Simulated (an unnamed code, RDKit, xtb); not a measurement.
# C5H12B2: which of the isomers drawn lies lowest?, part 2 of 2

A sample of isomers of C5H12B2 is drawn. Aim: find which of them has the lowest free energy at 298.15 K, then its properties. The sample is small against all isomers, and the most stable one of this formula need not be in it.

xtb, the unnamed code and PySCF; isolated molecules.

## 9. The final energy

Single points at CCSD(T)/def2-SVP + MP2/def2-TZVPP - MP2/def2-SVP on the refined geometries decide the order.

c098a, CCSD(T)/def2-SVP:

Input file input.yaml:

```yaml
crystal:
  periodic: [false, false, false]
  atoms:
    - {symbol: C, position_ang: [-0.073383, 1.033285, -1.438270]}
    - {symbol: C, position_ang: [0.837461, -0.312154, 0.784017]}
    - {symbol: C, position_ang: [-0.331383, -1.293871, 0.725064]}
    - {symbol: C, position_ang: [-0.332134, -2.207794, -0.500235]}
    - {symbol: C, position_ang: [-0.815845, -1.572863, -1.818627]}
    - {symbol: B, position_ang: [-0.041171, -0.281062, -2.281982]}
    - {symbol: B, position_ang: [0.986438, 0.798604, -0.308528]}
    - {symbol: H, position_ang: [0.633055, -0.306169, -3.293070]}
    - {symbol: H, position_ang: [0.119890, 1.947435, -2.013911]}
    - {symbol: H, position_ang: [-1.047478, 1.074470, -0.914744]}
    - {symbol: H, position_ang: [1.984575, 1.489887, -0.266449]}
    - {symbol: H, position_ang: [0.845968, 0.232024, 1.750902]}
    - {symbol: H, position_ang: [1.797898, -0.866063, 0.815008]}
    - {symbol: H, position_ang: [-1.290788, -0.746546, 0.770189]}
    - {symbol: H, position_ang: [-0.313261, -1.928073, 1.627073]}
    - {symbol: H, position_ang: [-0.970561, -3.081800, -0.290067]}
    - {symbol: H, position_ang: [0.685955, -2.616146, -0.636657]}
    - {symbol: H, position_ang: [-0.807721, -2.344662, -2.604430]}
    - {symbol: H, position_ang: [-1.875692, -1.282331, -1.677972]}
basis:
  gaussian: {orbitals: def2-SVP}
magnetization: {spin_polarized: false}
correlation: {method: ccsd_t, frozen_orbitals: {B: 1, C: 1, H: 0}}
```

The run is started by

```console
$ dft run input.yaml --threads 4 --pin off --max-ram 7830MiB --events-out events.jsonl --progress --plain --runs-dir runs
```

The log of the run, shortened:

```text
Warning: RAYON_NUM_THREADS=4 ignored (pool sized by the plan → 4); use --threads N
Functional definition: HF
  name "HF"
[...]
1645 factors; integrals over basis functions are off by at most 1.2e-3 eV
[...]
mean field -6680.87783783 eV, -245.5177320786 hartree, gradient 2.0e-6 eV, S^2 0.000000; 0 other end points of the search recorded, 0 dependent functions left out
7 core orbitals not correlated: weight in the atoms' cores, before any rotation towards them, 1.000 or more for the frozen orbitals, at most 0.000 for the correlated occupied ones
reference -6680.87783783 eV, -245.5177320786 hartree; 19, 19 occupied and 132, 132 virtual orbitals, 1645 factors
second order -23.69082896 eV of doubles, -0.00000000 eV of singles
cycle   1  -25.25529389 eV  change    -1.6e0 eV  update   1.0e-1
[...]
cycle   9  -26.01522179 eV  change    8.4e-6 eV  update   1.8e-5
perturbative correction -0.84302989 eV, -0.0309807771 hartree
Total energy: -6707.73608951 eV, -246.5047546228 hartree
```

Wall time 43 s (4 threads of Arm Neoverse V1, shared host); peak memory 1.7 GiB.

## 10. c098a at MP2/def2-TZVPP

Input file input.yaml:

```yaml
crystal:
  periodic: [false, false, false]
  atoms:
    - symbol: C
      position_ang: [-0.073383, 1.033285, -1.438270]
    - symbol: C
      position_ang: [0.837461, -0.312154, 0.784017]
    - symbol: C
      position_ang: [-0.331383, -1.293871, 0.725064]
    - symbol: C
      position_ang: [-0.332134, -2.207794, -0.500235]
    - symbol: C
      position_ang: [-0.815845, -1.572863, -1.818627]
    - symbol: B
      position_ang: [-0.041171, -0.281062, -2.281982]
    - symbol: B
      position_ang: [0.986438, 0.798604, -0.308528]
    - symbol: H
      position_ang: [0.633055, -0.306169, -3.293070]
    - symbol: H
      position_ang: [0.119890, 1.947435, -2.013911]
    - symbol: H
      position_ang: [-1.047478, 1.074470, -0.914744]
    - symbol: H
      position_ang: [1.984575, 1.489887, -0.266449]
    - symbol: H
      position_ang: [0.845968, 0.232024, 1.750902]
    - symbol: H
      position_ang: [1.797898, -0.866063, 0.815008]
    - symbol: H
      position_ang: [-1.290788, -0.746546, 0.770189]
    - symbol: H
      position_ang: [-0.313261, -1.928073, 1.627073]
    - symbol: H
      position_ang: [-0.970561, -3.081800, -0.290067]
    - symbol: H
      position_ang: [0.685955, -2.616146, -0.636657]
    - symbol: H
      position_ang: [-0.807721, -2.344662, -2.604430]
    - symbol: H
      position_ang: [-1.875692, -1.282331, -1.677972]
basis:
  gaussian: {orbitals: def2-TZVPP}
correlation: {method: mp2, frozen_orbitals: {B: 1, C: 1, H: 0}}
```

The run is started by

```console
$ dft run input.yaml --threads 4 --pin off --max-ram 7830MiB --events-out events.jsonl --progress --plain --runs-dir runs
```

The log of the run:

```text
Warning: RAYON_NUM_THREADS=4 ignored (pool sized by the plan → 4); use --threads N
[... 2 set-up lines as earlier in the session ...]
  exchange = exact_x
  correlation = 0
2241 factors; integrals over basis functions are off by at most 1.3e-3 eV
mean field evaluation 1: about -6681.4429 eV, gradient 4.7e1 eV
mean field evaluation 2: about -6681.6989 eV, gradient 4.7e1 eV
mean field evaluation 4: about -6687.8398 eV, gradient 5.4e0 eV
mean field evaluation 8: about -6687.9481 eV, gradient 2.8e-1 eV
mean field -6687.94857836 eV, -245.7775770003 hartree, gradient 2.9e-6 eV, S^2 0.000000; 0 other end points of the search recorded, 0 dependent functions left out
7 core orbitals not correlated: weight in the atoms' cores, before any rotation towards them, 1.000 or more for the frozen orbitals, at most 0.000 for the correlated occupied ones
reference -6687.94857836 eV, -245.7775770003 hartree; 19, 19 occupied and 359, 359 virtual orbitals, 2241 factors
second order -28.81829690 eV of doubles, -0.00000000 eV of singles
Total energy: -6716.76687526 eV, -246.8366298776 hartree
```

It took 13 s on 4 threads of Arm Neoverse V1, shared host; peak memory 1.7 GiB.

## 11. c279a at CCSD(T)/def2-SVP

Input file input.yaml:

```yaml
crystal:
  periodic: [false, false, false]
  atoms:
    - symbol: C
      position_ang: [-0.874005, -0.207557, -0.413053]
    - symbol: C
      position_ang: [-0.471314, 2.123405, -1.313796]
    - symbol: C
      position_ang: [-0.949460, 2.191414, 0.144746]
    - symbol: C
      position_ang: [-0.392282, 3.346966, 0.957782]
    - symbol: C
      position_ang: [-0.617801, 0.802899, 0.707579]
    - symbol: B
      position_ang: [-0.114618, -1.526646, -0.581595]
    - symbol: B
      position_ang: [-0.669934, 0.631947, -1.742458]
    - symbol: H
      position_ang: [0.963225, -1.690392, -0.049366]
    - symbol: H
      position_ang: [-0.540210, -2.393379, -1.311712]
    - symbol: H
      position_ang: [-1.964741, -0.367438, -0.607205]
    - symbol: H
      position_ang: [-0.688578, 0.191551, -2.867453]
    - symbol: H
      position_ang: [-0.871408, 2.902408, -1.980861]
    - symbol: H
      position_ang: [0.636707, 2.242641, -1.342012]
    - symbol: H
      position_ang: [-2.052549, 2.285262, 0.122238]
    - symbol: H
      position_ang: [0.708593, 3.297554, 1.003257]
    - symbol: H
      position_ang: [-0.664469, 4.318858, 0.517574]
    - symbol: H
      position_ang: [-0.769383, 3.332094, 1.992643]
    - symbol: H
      position_ang: [0.452883, 0.764855, 0.979229]
    - symbol: H
      position_ang: [-1.179161, 0.578546, 1.629019]
basis:
  gaussian:
    orbitals: def2-SVP
correlation:
  method: ccsd_t
  frozen_orbitals: {B: 1, C: 1, H: 0}
```

The run is started by

```console
$ dft run input.yaml --threads 4 --pin off --max-ram 7830MiB --events-out events.jsonl --progress --plain --runs-dir runs
```

The log of the run, shortened:

```text
Warning: RAYON_NUM_THREADS=4 ignored (pool sized by the plan → 4); use --threads N
[... 2 set-up lines as earlier in the session ...]
[...]
1642 factors; integrals over basis functions are off by at most 1.3e-3 eV
[...]
mean field -6680.41831558 eV, -245.5008449475 hartree, gradient 2.2e-6 eV, S^2 0.000000; 0 other end points of the search recorded, 0 dependent functions left out
7 core orbitals not correlated: weight in the atoms' cores, before any rotation towards them, 1.000 or more for the frozen orbitals, at most 0.000 for the correlated occupied ones
reference -6680.41831558 eV, -245.5008449475 hartree; 19, 19 occupied and 132, 132 virtual orbitals, 1642 factors
second order -23.73551504 eV of doubles, -0.00000000 eV of singles
cycle   1  -25.24465331 eV  change    -1.5e0 eV  update   1.0e-1
[...]
cycle   9  -26.02967375 eV  change    2.4e-6 eV  update   2.5e-5
perturbative correction -0.85635498 eV, -0.0314704649 hartree
Total energy: -6707.30434431 eV, -246.4888882792 hartree
```

Wall time 45 s (4 threads of Arm Neoverse V1, shared host); peak memory 1.7 GiB.

## 12. Free energies and the winner

Energies in kcal/mol from c098a; G adds the thermal terms to the CCSD(T)/def2-SVP + MP2/def2-TZVPP - MP2/def2-SVP energy. The columns left of the relaxed level are at the tight-binding geometries.

```
label                SMILES     spin  GFN2-xTB  HF/STO-3G  r2SCAN-D4/def2-SVP  PBE0-D3(BJ)/def2-SVP  HF/def2-SVP  MP2/def2-SVP  CCSD(T)/def2-SVP + MP2/def2-TZVPP - MP2/def2-SVP     G  share at equilibrium     T1
c098a             B1CBCCCC1  singlet       0.0        0.0                 0.0                   0.0          0.0           0.0                                               0.0   0.0               100.0 %  0.010
c279a  B[C@@H]1BC[C@H](C)C1  singlet      -3.6       10.6                13.2                  11.9         10.6           9.6                                              10.0   8.1               < 0.1 %  0.010
c500b             CBCBC1CC1  singlet      17.8       35.3                17.4                  18.5         15.9          16.7                                              16.3  12.1               < 0.1 %  0.010
```

Lowest found: c098a, `B1CBCCCC1`, a singlet. Some bond lengths: C2–C3 1.528 Å, C3–C4 1.529 Å, C4–C5 1.541 Å, C1–B6 1.562 Å, C5–B6 1.576 Å, C1–B7 1.567 Å, C2–B7 1.565 Å, B6–H8 1.216 Å, C1–H9 1.097 Å, C1–H10 1.107 Å, B7–H11 1.215 Å, C2–H12 1.110 Å, C2–H13 1.109 Å, C3–H14 1.105 Å, C3–H15 1.103 Å, C4–H16 1.103 Å. Some angles: C2–C3–C4 114.6°, C3–C2–B7 120.1°, C3–C4–C5 116.1°, C4–C5–B6 115.8°, C1–B6–C5 121.4°, B6–C1–B7 104.4°, C1–B7–C2 123.0°, C2–C3–H14 110.1°, C2–C3–H15 109.0°, C4–C3–H14 109.2°.

```xyz
19

C    -0.0734    1.0333   -1.4383
C     0.8375   -0.3122    0.7840
C    -0.3314   -1.2939    0.7251
C    -0.3321   -2.2078   -0.5002
C    -0.8158   -1.5729   -1.8186
B    -0.0412   -0.2811   -2.2820
B     0.9864    0.7986   -0.3085
H     0.6331   -0.3062   -3.2931
H     0.1199    1.9474   -2.0139
H    -1.0475    1.0745   -0.9147
H     1.9846    1.4899   -0.2664
H     0.8460    0.2320    1.7509
H     1.7979   -0.8661    0.8150
H    -1.2908   -0.7465    0.7702
H    -0.3133   -1.9281    1.6271
H    -0.9706   -3.0818   -0.2901
H     0.6860   -2.6161   -0.6367
H    -0.8077   -2.3447   -2.6044
H    -1.8757   -1.2823   -1.6780
```

## 13. What came out

What follows sums up all 2 parts.

```
                                 quantity                                                                     value
                   lowest structure found                                                        B1CBCCCC1, singlet
                            next finalist                   B[C@@H]1BC[C@H](C)C1, singlet, 8.1 kcal/mol higher in G
share at equilibrium, among the finalists                                                                   100.0 %
                                   funnel  48 starts, 44 minima at GFN2-xTB, 18 screening runs, 3 relaxed, 3 ranked
```

In words: The lowest structure found is `B1CBCCCC1`. Among the finalists first place is clear (8.1 kcal/mol); structures outside the list aren't covered. HF/STO-3G, r2SCAN-D4/def2-SVP, PBE0-D3(BJ)/def2-SVP, HF/def2-SVP and MP2/def2-SVP already put its bonding pattern lowest among the structures in one piece; GFN2-xTB favours the singlet B[C@@H]1BC[C@H](C)C1. 9 minima inside the window were never screened. The search is not exhaustive (a finite list of starts, one conformer a finalist), so a lower isomer can't be ruled out. Only 14 drawn patterns were tried, so whole families of isomers are missing, and the result ranks this sample alone.
